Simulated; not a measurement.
# SnO (zincblende type): from bands to localised orbitals, part 2 of 3

Aim: build maximally localised Wannier functions for SnO (zincblende type) from several sets of trial orbitals, and check spreads and centres, and how well the models interpolate the bands. The runs, in order: PBE, anion s p, 6×6×6; PBE, anion s p, 4×4×4; PBE, anion s p, 8×8×8; PBE, anion p, 6×6×6; PBE, cation s and anion p, disentangled, 6×6×6; r2SCAN, anion s p, 6×6×6; r2SCAN, cation s and anion p, disentangled, 6×6×6; r2SCAN, anion p, 6×6×6 (level, trial orbitals, Wannier mesh).

Plane waves, PAW; no spin-orbit coupling unless a run is so named. The steps go on from the part before.

### 4 PBE, anion s p, 8×8×8

The input, input.yaml:

```yaml
crystal:
  lattice:
    - [0.0, 2.7082147176, 2.7082147176]
    - [2.7082147176, 0.0, 2.7082147176]
    - [2.7082147176, 2.7082147176, 0.0]
  atoms:
    - { symbol: Sn, position: [0.0, 0.0, 0.0] }
    - { symbol: O, position: [0.25, 0.25, 0.25] }
kpoints:
  mp_grid: { grid: [6, 6, 6] }
  band_path:
    path:
      - [[0.0, 0.0, 0.0], [-0.5, -0.5, 2.295369654291e-33], [-0.375, -0.375, 0.25]]
      - [[-0.375, -7.037746508571e-17, 0.375], [0.0, 0.0, 0.0], [4.372343808266e-18, 4.372343808266e-18, 0.5], [-0.5, -0.25, 0.25], [-0.5, -0.5, 2.295369654291e-33]]
    npoints: 10
hamiltonian:
  xc: pbe
scf:
  occupations: { method: fermi_dirac, width: 0.02 }
  n_extra_bands: 6
output:
  forces: false
  stress: false
  eigenvalues: true
  wannier:
    kmesh: [8, 8, 8]
    projections: [{ species: O, l: s, shell: 2 }, { species: O, l: p, shell: 2 }]
    minimise: true
    write_hr: true
    conv_tol: 1.0e-08
    max_iter: 3000
  write_density: true
  write_potential: true
  elf: true
  volumetric_format: npy
```

On the command line:

```bash
$ dft run input.yaml --threads 4 --pin off --max-ram 3686MiB --backend cpu --events-out ev --progress --plain --runs-dir out
```

The log of the run:

```text
Warning: RAYON_NUM_THREADS=4 ignored (pool sized by the plan → 4); use --threads N
scf.n_extra_bands = 6 over 10 filled bands (N_el = 20.0): the run solves 16 bands
Engine: dft, aarch64-unknown-linux-gnu
Pseudopotentials: kind: paw
Pseudopotential: Sn, paw, valence charge 14, recommended cutoff 420 eV (normal), Sn.paw
Pseudopotential: O, paw, valence charge 6, recommended cutoff 420 eV (normal), O.paw
Functional definition: PBE
  parameter kappa = 0.804
  parameter beta = 0.06672455060314922
  exchange = pbe_x(kappa = kappa, mu = beta*pi^2/3)
  correlation = pbe_c(beta = beta)
Crystal: 2 atoms, lattice volume = 39.726 Å³
Basis set: ecut = 420 eV, 749 PW (Γ)
Bands: 16, of which v1, the nominal top of the filled ones, is band 10 counted from 1 (9 counted from 0)
Symmetry: 24 space group operations
Space group: F-43m (ITA 216), of the structure as read, at distance tolerance 3.4e-5 Å
k-points: 16 of 216 (time reversal used)
Non-local potential: Sn, projectors of the file, l = 0: 2, l = 1: 2, l = 2: 2, l = 3: 2
Non-local potential: O, projectors of the file, l = 0: 2, l = 1: 2, l = 2: 1
PAW form: soft (Blöchl's): semilocal exchange-correlation on the pseudo side does not see the compensation charge
PAW one-centre angular grid: Sn, 590 points (default); XC on 64 Gauss nodes
PAW one-centre angular grid: O, 110 points (default); XC on 64 Gauss nodes
Initial density: superposition of atomic densities (neutral atoms: chi_scale 0, normalization atom), corrected by the library's trained network
Initial wavefunctions: pseudopotential atomic-orbital guess
Functional: x = pbe(κ = 0.804, μ = 0.2195149727645171), c = pbe(β = 0.06672455060314922)
SCF iter   1: F=—  HF=-6590.780359 eV  |F-HF|=—  |Δ(HF+E_count)|=         —  Δρ=5.96e-3  dr2=1.58e-2  ethr=1.77e-3  ⟨swp⟩=5.9  Hψ=1366  notcnv=0
preconditioner: auto → LDOS  [insulator: Δε(μ)=0.481 eV  Ē_g=21.414 eV  σ=0.020 eV  W_gap=0.75  n_scr=14 (ndim 8)  ℏωp=26.3 eV  f_vac=0.025  D(μ)=1.04/eV (n_scr^D=8)  ε∞_Penn≈2.5  β→1.0]
SCF iter   2: F=—  HF=-6590.777043 eV  |F-HF|=—  |Δ(HF+E_count)|=   3.32e-3  Δρ=1.98e-3  dr2=8.83e-4  ethr=7.89e-5  ⟨swp⟩=2.2  Hψ=503  notcnv=0  defer=28
SCF iter   3: F=—  HF=-6590.776926 eV  |F-HF|=—  |Δ(HF+E_count)|=   1.17e-4  Δρ=5.12e-4  dr2=6.95e-5  ethr=4.42e-6  ⟨swp⟩=3.0  Hψ=455  notcnv=0  defer=28
SCF iter   4: F=—  HF=-6590.776933 eV  |F-HF|=—  |Δ(HF+E_count)|=   6.73e-6  Δρ=1.96e-4  dr2=2.01e-5  ethr=3.47e-7  ⟨swp⟩=2.0  Hψ=350  notcnv=0  defer=28
SCF iter   5: F=—  HF=-6590.776920 eV  |F-HF|=—  |Δ(HF+E_count)|=   1.29e-5  Δρ=3.95e-5  dr2=5.13e-7  ethr=1.01e-7  ⟨swp⟩=2.0  Hψ=386  notcnv=0  defer=28
SCF iter   6: F=-6590.776920 eV  HF=-6590.776920 eV  |F-HF|=2.84e-9  |Δ(HF+E_count)|=   1.16e-7  Δρ=6.16e-6  dr2=1.27e-8  ethr=5.00e-10  ⟨swp⟩=6.3  Hψ=998  notcnv=0
SCF 1 converged in 6 iterations: F = -6590.776920 eV  dr2 = 1.27e-8
NSCF: frozen V_eff on 62 k-points
NSCF: frozen V_eff on 32 k-points
WARN: eigensolver did not converge in 2 slots of this pass, the one above among them; of largest residual over every band (k=20): 1 band(s) unlocked (lowest unlocked band 15, counted from 0; max residual 1.35e-5 eV among the unlocked bands, 1.35e-5 eV over every band); of lowest unlocked band (k=12): band 15
the Wannier pass solved 32 of the 512 points of its mesh, and has the states at the others by symmetry: states obtained by the crystal's operations at points that were solved too leave a residual of 2.76e-13 eV (read by the count's bands and the next), within 5.56e-6 eV
NSCF: frozen V_eff on 32 k-points
the Wannier pass solved 32 of the 512 points of its mesh, and has the states at the others by symmetry: states obtained by the crystal's operations at points that were solved too leave a residual of 3.01e-13 eV (read by the count's bands and the next), within 5.56e-6 eV
SCF converged after 6 iterations
Free energy (F): -6590.776920 eV
Harris-Foulkes:  -6590.776920 eV  (|F-HF|=2.84e-9)
Internal energy: -6590.775669 eV  (E = F + TS)
E sigma→0 (E₀):  -6590.776295 eV
Entropy (-TS):   -0.001251 eV (-0.625 meV/atom)
Fermi energy:    8.648706 eV
--- Per-component energies (eV) ---
  E_band       = -118.054136
  E_kinetic    = 359.137484
  E_local      = -1332.492434  (includes V_loc(G=0)·N_el)
  E_nonlocal   = 15.206751
  E_hartree    = 707.889027
  E_xc         = -456.865665
  E_vxc        = -190.404566  (∫ρ·V_xc dr)
  E_paw        = -4290.654855  (= ΣΔE_a)
  E_vpaw       = -385.284131  (= ΣTr[D̂ρ^β])
  E_aug_tail   = 0.002332  (compensation charges beyond the density's cutoff)
  E_ewald      = -1592.998308
  E_smearing   = -0.001251  (= −TS)
  E_closure    = -0.000000  (closes the sum)
  Σ components = -6590.776920   (vs F -6590.776920, Δ=0.00e0)
--- Band table (eV; the first three rows and the last of 16) ---
  k-point 0: bands = ["-13.1372", "-13.1372", "-13.1372", "-13.0911", "-13.0911", "-10.3339", "2.3198", "4.9602", "4.9602", "4.9602", "13.1020", "13.1020", "13.1020", "17.6774", "20.0720", "20.0720"]
  k-point 1: bands = ["-13.1702", "-13.1299", "-13.1299", "-13.0902", "-13.0902", "-10.1874", "1.8198", "4.8452", "4.8452", "5.4165", "11.8341", "13.2162", "13.2162", "18.2298", "19.3093", "19.3093"]
  k-point 2: bands = ["-13.2327", "-13.1238", "-13.1238", "-13.0796", "-13.0796", "-9.8779", "0.9986", "4.6329", "4.6329", "6.0382", "10.5921", "13.2798", "13.2798", "17.3596", "19.2683", "19.2683"]
  k-point 15: bands = ["-13.3042", "-13.1119", "-13.0978", "-13.0775", "-13.0702", "-9.5261", "0.9149", "3.4880", "3.5027", "8.6267", "9.1774", "12.1130", "13.1554", "15.8235", "20.5146", "21.2743"]
Wannier search: line search 1 of at most 3000: gauge-dependent spread (as the search counts it) 2.0291666 Å², largest recent change 1.6e-1 Å² and fall left 4.6e-4 Å² against conv_tol 1.0e-8 Å², 0 stops escaped
```

Wall time 1.9 s (4 threads of Arm Neoverse V2, shared host); peak memory 0.37 GiB.

The eigensolver's warning concerns residuals under 0.0001 eV, too small to move the results.

wannier.win names the bands that the functions span: 6, combinations of 8-11 (counted from 1; 10 are filled by count, though the bands overlap). Combinations are drawn from entangled bands, so such a model needn't follow any one band.

The head of wannier.spreads.toml:

```toml
omega_i_ang2 = 8.955766985191502
omega_d_ang2 = 0.24006660717676426
omega_od_ang2 = 0.3957280383779102
omega_total_ang2 = 9.591561630746178
least_projectability = 0.33757549400163694
b_vectors_match_mmn = true
n_iter = 22
converged = true
rejected_fitted_steps = 1
```

The functions (centres in Å, on-site energies from the highest level of the last filled band):

```csv
n,x,y,z,spread (Å²),on-site (eV),nearest atoms,distance (Å)
1,1.708,1.001,1.708,2.398,-7.240,O2,0.61
2,1.708,1.708,1.001,2.398,-7.240,O2,0.61
3,1.001,1.001,1.001,2.398,-7.240,O2,0.61
4,1.001,1.708,1.708,2.398,-7.240,O2,0.61
```

Along the path each interpolated band stays within 0.00, 0.05, 0.03, 1.82 eV of the nearest computed level, from the lowest band up.

Misses of an eV or more mean that the model does not follow those bands.

### 5 PBE, anion p, 6×6×6

input.yaml: that of step 4 with these lines changed.

```diff
@@ -25,4 +25,4 @@
   wannier:
-    kmesh: [8, 8, 8]
-    projections: [{ species: O, l: s, shell: 2 }, { species: O, l: p, shell: 2 }]
+    kmesh: [6, 6, 6]
+    projections: [{ species: O, l: p, shell: 2 }]
     minimise: true
@@ -31,5 +31 @@
     max_iter: 3000
-  write_density: true
-  write_potential: true
-  elf: true
-  volumetric_format: npy
```

On the command line:

```bash
$ dft run input.yaml --threads 4 --pin off --max-ram 3686MiB --backend cpu --events-out ev --progress --plain --runs-dir out
```

The log of the run, shortened:

```text
Warning: RAYON_NUM_THREADS=4 ignored (pool sized by the plan → 4); use --threads N
scf.n_extra_bands = 6 over 10 filled bands (N_el = 20.0): the run solves 16 bands
[...]
[... 4 set-up lines as earlier in the session ...]
[...]
Crystal: 2 atoms, lattice volume = 39.726 Å³
[...]
Entropy (-TS):   -0.001251 eV (-0.625 meV/atom)
Fermi energy:    8.648706 eV
[...]
--- Band table (eV; the first three rows and the last of 16) ---
  k-point 0: bands = ["-13.1372", "-13.1372", "-13.1372", "-13.0911", "-13.0911", "-10.3339", "2.3198", "4.9602", "4.9602", "4.9602", "13.1020", "13.1020", "13.1020", "17.6774", "20.0720", "20.0720"]
[...]
Wannier search: line search 1 of at most 3000: gauge-dependent spread (as the search counts it) 1.3090200 Å², largest recent change 9.0e-2 Å² and fall left 1.1e-4 Å² against conv_tol 1.0e-8 Å², 0 stops escaped
```

It took 1.3 s on 4 threads of Arm Neoverse V2, shared host; peak memory 0.3 GiB.

wannier.win names the bands that the functions span: combinations of 8-11 (counted from 1; 10 are filled by count, though the bands overlap). Combinations are drawn from entangled bands, so such a model needn't follow any one band.

The head of wannier.spreads.toml:

```toml
omega_i_ang2 = 8.243586011921757
omega_d_ang2 = 0.24888584428682572
omega_od_ang2 = 0.5847232794607556
omega_total_ang2 = 9.077195135669339
least_projectability = 0.34247630873884133
b_vectors_match_mmn = true
n_iter = 35
converged = true
rejected_fitted_steps = 1
```

The functions (centres in Å, on-site energies from the highest level of the last filled band):

```csv
n,x,y,z,spread (Å²),on-site (eV),nearest atoms,distance (Å)
1,1.186,1.030,1.186,3.026,-3.520,O2,0.40
2,1.679,1.522,1.186,3.026,-3.520,O2,0.40
3,1.186,1.522,1.679,3.026,-3.520,O2,0.40
```

The largest hoppings ⟨m, 0|H|n, R⟩, one of each Hermitian pair (signs follow the phases of the functions):

```csv
m,n,R,distance (Å),t (eV)
3,2,1 0 -1,3.13,0.793
3,1,1 0 0,3.13,-0.793
2,1,0 0 1,3.13,-0.793
3,1,1 -1 0,3.53,0.488
1,2,0 1 -1,3.53,0.488
3,2,1 -1 0,3.53,-0.488
2,1,0 1 0,3.53,0.488
3,1,0 1 0,3.53,0.488
```

Interpolated bands at the corners of the path, eV from the highest level of the last filled band:

```csv
point,e1,e2,e3
Γ,-3.71,-3.71,-3.71
X,-4.89,-4.89,-0.19
U,-5.50,-4.67,-0.30
K,-5.50,-4.67,-0.30
Γ,-3.71,-3.71,-3.71
L,-4.14,-4.14,-0.64
W,-5.29,-5.22,0.07
X,-4.89,-4.89,-0.19
```

Along the path each interpolated band stays within 0.09, 0.03, 1.80 eV of the nearest computed level, from the lowest band up.

Misses of an eV or more mean that the model does not follow those bands.

### 6 PBE, cation s and anion p, disentangled, 6×6×6

input.yaml: that of step 5 with these lines changed.

```diff
@@ -26,3 +26,3 @@
     kmesh: [6, 6, 6]
-    projections: [{ species: O, l: p, shell: 2 }]
+    projections: [{ species: Sn, l: s, shell: 5 }, { species: O, l: p, shell: 2 }]
     minimise: true
@@ -31 +31,2 @@
     max_iter: 3000
+    disentanglement: { window: [-1.37, 20.63], frozen_window: [1.63, 9.43] }
```

On the command line:

```bash
$ dft run input.yaml --threads 4 --pin off --max-ram 3686MiB --backend cpu --events-out ev --progress --plain --runs-dir out
```

The log of the run:

```text
Warning: RAYON_NUM_THREADS=4 ignored (pool sized by the plan → 4); use --threads N
scf.n_extra_bands = 6 over 10 filled bands (N_el = 20.0): the run solves 16 bands
[... 9 set-up lines as earlier in the session ...]
Crystal: 2 atoms, lattice volume = 39.726 Å³
Basis set: ecut = 420 eV, 749 PW (Γ)
Bands: 16, of which v1, the nominal top of the filled ones, is band 10 counted from 1 (9 counted from 0)
[... 2 set-up lines as earlier in the session ...]
k-points: 16 of 216 (time reversal used)
[... 8 set-up lines as earlier in the session ...]
SCF iter   1: F=—  HF=-6590.780359 eV  |F-HF|=—  |Δ(HF+E_count)|=         —  Δρ=5.96e-3  dr2=1.58e-2  ethr=1.77e-3  ⟨swp⟩=5.9  Hψ=1366  notcnv=0
preconditioner: auto → LDOS  [insulator: Δε(μ)=0.481 eV  Ē_g=21.414 eV  σ=0.020 eV  W_gap=0.75  n_scr=14 (ndim 8)  ℏωp=26.3 eV  f_vac=0.025  D(μ)=1.04/eV (n_scr^D=8)  ε∞_Penn≈2.5  β→1.0]
SCF iter   2: F=—  HF=-6590.777043 eV  |F-HF|=—  |Δ(HF+E_count)|=   3.32e-3  Δρ=1.98e-3  dr2=8.83e-4  ethr=7.89e-5  ⟨swp⟩=2.2  Hψ=503  notcnv=0  defer=28
SCF iter   3: F=—  HF=-6590.776926 eV  |F-HF|=—  |Δ(HF+E_count)|=   1.17e-4  Δρ=5.12e-4  dr2=6.95e-5  ethr=4.42e-6  ⟨swp⟩=3.0  Hψ=455  notcnv=0  defer=28
SCF iter   4: F=—  HF=-6590.776933 eV  |F-HF|=—  |Δ(HF+E_count)|=   6.73e-6  Δρ=1.96e-4  dr2=2.01e-5  ethr=3.47e-7  ⟨swp⟩=2.0  Hψ=350  notcnv=0  defer=28
SCF iter   5: F=—  HF=-6590.776920 eV  |F-HF|=—  |Δ(HF+E_count)|=   1.29e-5  Δρ=3.95e-5  dr2=5.13e-7  ethr=1.01e-7  ⟨swp⟩=2.0  Hψ=386  notcnv=0  defer=28
SCF iter   6: F=-6590.776920 eV  HF=-6590.776920 eV  |F-HF|=2.84e-9  |Δ(HF+E_count)|=   1.16e-7  Δρ=6.16e-6  dr2=1.27e-8  ethr=5.00e-10  ⟨swp⟩=6.3  Hψ=998  notcnv=0
SCF 1 converged in 6 iterations: F = -6590.776920 eV  dr2 = 1.27e-8
NSCF: frozen V_eff on 62 k-points
NSCF: frozen V_eff on 19 k-points
the Wannier pass solved 19 of the 216 points of its mesh, and has the states at the others by symmetry: states obtained by the crystal's operations at points that were solved too leave a residual of 2.26e-13 eV (read by the count's bands and the next), within 6.67e-6 eV
NSCF: frozen V_eff on 19 k-points
the Wannier pass solved 19 of the 216 points of its mesh, and has the states at the others by symmetry: states obtained by the crystal's operations at points that were solved too leave a residual of 1.64e-13 eV (read by the count's bands and the next), within 6.67e-6 eV
SCF converged after 6 iterations
Free energy (F): -6590.776920 eV
Harris-Foulkes:  -6590.776920 eV  (|F-HF|=2.84e-9)
Internal energy: -6590.775669 eV  (E = F + TS)
E sigma→0 (E₀):  -6590.776295 eV
Entropy (-TS):   -0.001251 eV (-0.625 meV/atom)
Fermi energy:    8.648706 eV
--- Per-component energies (eV) ---
  E_band       = -118.054136
  E_kinetic    = 359.137484
  E_local      = -1332.492434  (includes V_loc(G=0)·N_el)
  E_nonlocal   = 15.206751
  E_hartree    = 707.889027
  E_xc         = -456.865665
  E_vxc        = -190.404566  (∫ρ·V_xc dr)
  E_paw        = -4290.654855  (= ΣΔE_a)
  E_vpaw       = -385.284131  (= ΣTr[D̂ρ^β])
  E_aug_tail   = 0.002332  (compensation charges beyond the density's cutoff)
  E_ewald      = -1592.998308
  E_smearing   = -0.001251  (= −TS)
  E_closure    = -0.000000  (closes the sum)
  Σ components = -6590.776920   (vs F -6590.776920, Δ=0.00e0)
--- Band table (eV; the first three rows and the last of 16) ---
  k-point 0: bands = ["-13.1372", "-13.1372", "-13.1372", "-13.0911", "-13.0911", "-10.3339", "2.3198", "4.9602", "4.9602", "4.9602", "13.1020", "13.1020", "13.1020", "17.6774", "20.0720", "20.0720"]
  k-point 1: bands = ["-13.1702", "-13.1299", "-13.1299", "-13.0902", "-13.0902", "-10.1874", "1.8198", "4.8452", "4.8452", "5.4165", "11.8341", "13.2162", "13.2162", "18.2298", "19.3093", "19.3093"]
  k-point 2: bands = ["-13.2327", "-13.1238", "-13.1238", "-13.0796", "-13.0796", "-9.8779", "0.9986", "4.6329", "4.6329", "6.0382", "10.5921", "13.2798", "13.2798", "17.3596", "19.2683", "19.2683"]
  k-point 15: bands = ["-13.3042", "-13.1119", "-13.0978", "-13.0775", "-13.0702", "-9.5261", "0.9149", "3.4880", "3.5027", "8.6267", "9.1774", "12.1130", "13.1554", "15.8235", "20.5146", "21.2743"]
Wannier search: line search 1 of at most 3000: gauge-dependent spread (as the search counts it) 2.8242965 Å², largest recent change 1.6e0 Å² and fall left 3.5e-2 Å² against conv_tol 1.0e-8 Å², 0 stops escaped
WARN: <dir> by an estimate from the overlaps, the levels of the selected subspace lie 0.216 eV from the frozen bands on average, midway between mesh points. Up to 0.02 eV counts as a good interpolation. More projections, another frozen window or a finer output.wannier.kmesh can bring them closer
```

It took 1.7 s on 4 threads of Arm Neoverse V2, shared host; peak memory 0.31 GiB.

wannier.win, as written (k points left out):

```
! dft wannier90 interface
! projections by site (counted from 0) and shell: 0 5S, 1 2P
! states of the run's bands (counted from 1): 1-17
num_bands = 17
num_wann  = 4
num_iter  = 2000
conv_tol = 1e-8
conv_window = 5
dis_win_min = -1.37
dis_win_max = 20.63
dis_froz_min = 1.63
dis_froz_max = 9.43
dis_num_iter = 10000
guiding_centres = true
write_hr = true

begin unit_cell_cart
Ang
  0.0  2.7082147176  2.7082147176
  2.7082147176  0.0  2.7082147176
  2.7082147176  2.7082147176  0.0
end unit_cell_cart

begin atoms_frac
Sn  0.0  0.0  0.0
O  0.25  0.25  0.25
end atoms_frac

mp_grid = 6 6 6
```

The windows are typed on the program's own energy scale, on which the last band filled by count tops at 8.67 eV (the bands overlap, so it is not filled everywhere).

The head of wannier.spreads.toml:

```toml
omega_i_ang2 = 10.823439068799487
omega_d_ang2 = 0.4805754645864598
omega_od_ang2 = 1.988728311855716
omega_total_ang2 = 13.292742845241664
least_projectability = -3.800832048954608e-18
b_vectors_match_mmn = true
n_iter = 31
converged = true
rejected_fitted_steps = 0
dis_converged = true
dis_n_iter = 58
dis_n_moved = 1
dis_level_miss = 0.21564801977738704
```

The functions (centres in Å, on-site energies from the highest level of the last filled band):

```csv
n,x,y,z,spread (Å²),on-site (eV),nearest atoms,distance (Å)
1,-1.359,-1.359,-1.359,4.383,-3.044,4 atoms,2.34
2,1.490,1.098,1.490,2.970,-3.575,O2,0.32
3,1.098,1.490,1.490,2.970,-3.575,O2,0.32
4,1.490,1.490,1.098,2.970,-3.575,O2,0.32
```

The largest hoppings ⟨m, 0|H|n, R⟩, one of each Hermitian pair (signs follow the phases of the functions):

```csv
m,n,R,distance (Å),t (eV)
3,4,1 0 -1,3.28,-0.735
3,2,1 -1 0,3.28,-0.735
2,4,0 1 -1,3.28,0.735
1,1,0 0 1,3.83,-0.531
1,1,0 1 0,3.83,-0.531
1,1,1 0 0,3.83,-0.531
1,1,0 1 -1,3.83,-0.530
1,1,1 0 -1,3.83,-0.530
```

Interpolated bands at the corners of the path, eV from the highest level of the last filled band:

```csv
point,e1,e2,e3,e4
Γ,-6.35,-3.71,-3.71,-3.71
X,-4.89,-4.89,-0.69,-0.19
U,-5.59,-4.62,-0.33,0.15
K,-5.56,-4.63,-0.37,0.17
Γ,-6.35,-3.71,-3.71,-3.71
L,-4.94,-4.14,-4.14,-2.44
W,-5.25,-5.20,0.01,0.28
X,-4.89,-4.89,-0.69,-0.19
```

Along the path each interpolated band stays within 1.72, 0.05, 1.67, 1.93 eV of the nearest computed level, from the lowest band up; bands outside the frozen window needn't match, and between the mesh's points a coarse mesh lets the others stray too.

Misses of an eV or more mean that the model does not follow those bands.

The least projectability is 0.00: some state is hardly reached by the trial orbitals.

### 7 r2SCAN, anion s p, 6×6×6

input.yaml: that of step 6 with these lines changed.

```diff
@@ -16,3 +16,3 @@
 hamiltonian:
-  xc: pbe
+  xc: r2scan
 scf:
@@ -26,3 +26,3 @@
     kmesh: [6, 6, 6]
-    projections: [{ species: Sn, l: s, shell: 5 }, { species: O, l: p, shell: 2 }]
+    projections: [{ species: O, l: s, shell: 2 }, { species: O, l: p, shell: 2 }]
     minimise: true
@@ -31,2 +31 @@
     max_iter: 3000
-    disentanglement: { window: [-1.37, 20.63], frozen_window: [1.63, 9.43] }
```

On the command line:

```bash
$ dft run input.yaml --threads 4 --pin off --max-ram 3686MiB --backend cpu --events-out ev --progress --plain --runs-dir out
```

The log of the run, shortened:

```text
Warning: RAYON_NUM_THREADS=4 ignored (pool sized by the plan → 4); use --threads N
scf.n_extra_bands = 6 over 10 filled bands (N_el = 20.0): the run solves 16 bands
[...]
[... 1 set-up line as earlier in the session ...]
Pseudopotential: Sn, paw, valence charge 14, recommended cutoff 500 eV (meta_gga), Sn.paw
Pseudopotential: O, paw, valence charge 6, recommended cutoff 500 eV (meta_gga), O.paw
Functional definition: r2SCAN
[...]
Crystal: 2 atoms, lattice volume = 39.726 Å³
[...]
Entropy (-TS):   -0.001251 eV (-0.625 meV/atom)
Fermi energy:    8.593663 eV
[...]
--- Band table (eV; the first three rows and the last of 16) ---
  k-point 0: bands = ["-14.0225", "-14.0225", "-14.0225", "-13.9772", "-13.9772", "-11.6362", "2.1085", "4.6100", "4.6100", "4.6100", "13.2620", "13.2620", "13.2620", "18.0843", "20.4724", "20.4724"]
[...]
Wannier search: line search 1 of at most 3000: gauge-dependent spread (as the search counts it) 1.9930536 Å², largest recent change 1.3e-1 Å² and fall left 6.3e-4 Å² against conv_tol 1.0e-8 Å², 0 stops escaped
```

Run time: 2.2 s. Hardware: 4 threads of Arm Neoverse V2, shared host; peak memory 0.4 GiB.

wannier.win names the bands that the functions span: 6, combinations of 8-11 (counted from 1; 10 are filled by count, though the bands overlap). Combinations are drawn from entangled bands, so such a model needn't follow any one band.

The head of wannier.spreads.toml:

```toml
omega_i_ang2 = 8.614227973385326
omega_d_ang2 = 0.2374709667361487
omega_od_ang2 = 0.44677295294967306
omega_total_ang2 = 9.298471893071147
least_projectability = 0.32226669630855326
b_vectors_match_mmn = true
n_iter = 24
converged = true
rejected_fitted_steps = 0
```

The functions (centres in Å, on-site energies from the highest level of the last filled band):

```csv
n,x,y,z,spread (Å²),on-site (eV),nearest atoms,distance (Å)
1,1.003,1.705,1.705,2.325,-7.714,O2,0.61
2,1.705,1.003,1.705,2.325,-7.714,O2,0.61
3,1.003,1.003,1.003,2.325,-7.714,O2,0.61
4,1.705,1.705,1.003,2.325,-7.714,O2,0.61
```

Along the path each interpolated band stays within 0.00, 0.07, 0.03, 1.76 eV of the nearest computed level, from the lowest band up.

Misses of an eV or more mean that the model does not follow those bands.

(Part 2 of 3 ends here.)
